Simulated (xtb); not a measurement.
# A xtb job on C4H5B (SMILES BC=C=C=C)

Aim: a short trajectory of C4H5B.

The calculation is run with xtb 6.7.1.

7 further runs of the same task are left out: 1 that didn't finish, 6 set aside as unsound or not needed.

## 1. The structure to begin with

C4H5B has 10 atoms, charge 0, and is taken as a singlet. As SMILES, `BC=C=C=C`. Geometry: optimised at GFN2-xTB. The run starts from this shape.

Bond lengths: B1–C2 1.533 Å, C2–C3 1.324 Å, C3–C4 1.256 Å, C4–C5 1.312 Å, B1–H6 1.170 Å, B1–H7 1.170 Å, C2–H8 1.086 Å, C5–H9 1.079 Å, C5–H10 1.080 Å. Some angles: B1–C2–C3 123.0°, C2–C3–C4 177.6°, C3–C4–C5 179.0°, B1–C2–H8 120.8°, C3–C2–H8 116.2°, C2–B1–H6 119.9°, C2–B1–H7 119.7°, C4–C5–H9 121.5°, C4–C5–H10 121.6°, H6–B1–H7 120.5°.

## 2. The job

Contents of xcontrol:

```
$md
   temp=400
   time=0.2
   step=1
   dump=10
   hmass=1
   shake=0
   sccacc=1
$metadyn
   kpush=0.1
   alp=0.3
$scc
   maxiterations=12
   broydamp=0.01
$wall
   potential=logfermi
   sphere: 8.3, all
$end
```

Contents of input.xyz:

```xyz
10

B     -1.231780    -1.899600     0.468860
C     -0.006060    -1.069760     0.868470
C      0.340450     0.049100     0.250150
C      0.628050     1.104290    -0.367730
C      0.947320     2.207730    -1.001240
H     -1.908650    -1.549260    -0.418350
H     -1.485610    -2.878550     1.057860
H      0.630280    -1.379860     1.692690
H      0.358460     2.573350    -1.827990
H      1.810760     2.791450    -0.719720
```

On the command line:

```console
$ xtb input.xyz --input xcontrol -c 0 --metadyn 50 --gfn2 > out.txt
```

Log:

```text
* xtb version 6.7.1
   ID    Z sym.   atoms
    1    5 B      1
    2    6 C      2-5
    3    1 H      6-10
spherical wallpotential with radius    4.3921713 Å

           -------------------------------------------------
          |                Calculation Setup                |
           -------------------------------------------------

          program call               : xtb input.xyz --input xcontrol -c 0 --metadyn 50 --gfn2
          coordinate file            : input.xyz
          omp threads                :                     1

           -------------------------------------------------
          |                 G F N 2 - x T B                 |
           -------------------------------------------------

[... 2 lines left out ...]
        zeta-weighting                 0.500000
[... 34 lines left out ...]
          :  -> SCF convergence          0.1000000E-05 Eh   :
          :  -> wf. convergence          0.1000000E-03 e    :
[... 12 lines left out ...]
   *** convergence criteria cannot be satisfied within 12 iterations ***
[... 1 line left out ...]
         #    Occupation            Energy/Eh            Energy/eV
      -------------------------------------------------------------
         1        2.0000           -0.6400754             -17.4173
       ...           ...                  ...                  ...
         6        2.0000           -0.4909347             -13.3590
         7        2.0000           -0.4855886             -13.2135
         8        2.0000           -0.4779187             -13.0048
[... 8 lines of this table left out ...]
        17                          0.0948144               2.5800
       ...                                ...                  ...
        25                          1.3609731              37.0340
      -------------------------------------------------------------
                  HL-Gap            0.0870311 Eh            2.3682 eV
             Fermi-level           -0.3427719 Eh           -9.3273 eV

 SCC (total)                   0 d,  0 h,  0 min,  0.003 sec
 SCC setup                      ...        0 min,  0.000 sec (  2.182%)
 Dispersion                     ...        0 min,  0.000 sec (  1.234%)
 classical contributions        ...        0 min,  0.000 sec (  0.409%)
 integral evaluation            ...        0 min,  0.000 sec ( 16.580%)
 iterations                     ...        0 min,  0.001 sec ( 46.858%)
 molecular gradient             ...        0 min,  0.001 sec ( 31.031%)
 printout                       ...        0 min,  0.000 sec (  1.442%)

########################################################################
[ERROR] Program stopped due to fatal error
-3- Single point calculation terminated
-2- xtb_calculator_singlepoint: Electronic structure method terminated
-1- scf: Self consistent charge iterator did not converge
########################################################################
```

Standard error:

```text
ERROR STOP
Error termination. Backtrace:
abnormal termination of xtb
```

It took 0.046 s on 1 thread of Intel Xeon 6975P-C (Granite Rapids), shared host.

## 3. What went wrong

The run stopped without converging.

The telling line is `1- scf: Self consistent charge iterator did not converge`. The fault: the iteration cap is too low for convergence, and the convergence aids are set badly. The sound input differs in these keys, not all of which need be the cause: broyden damping at its default in place of 0.01; iteration cap at its default in place of 12; method GFN0-xTB in place of GFN2-xTB.
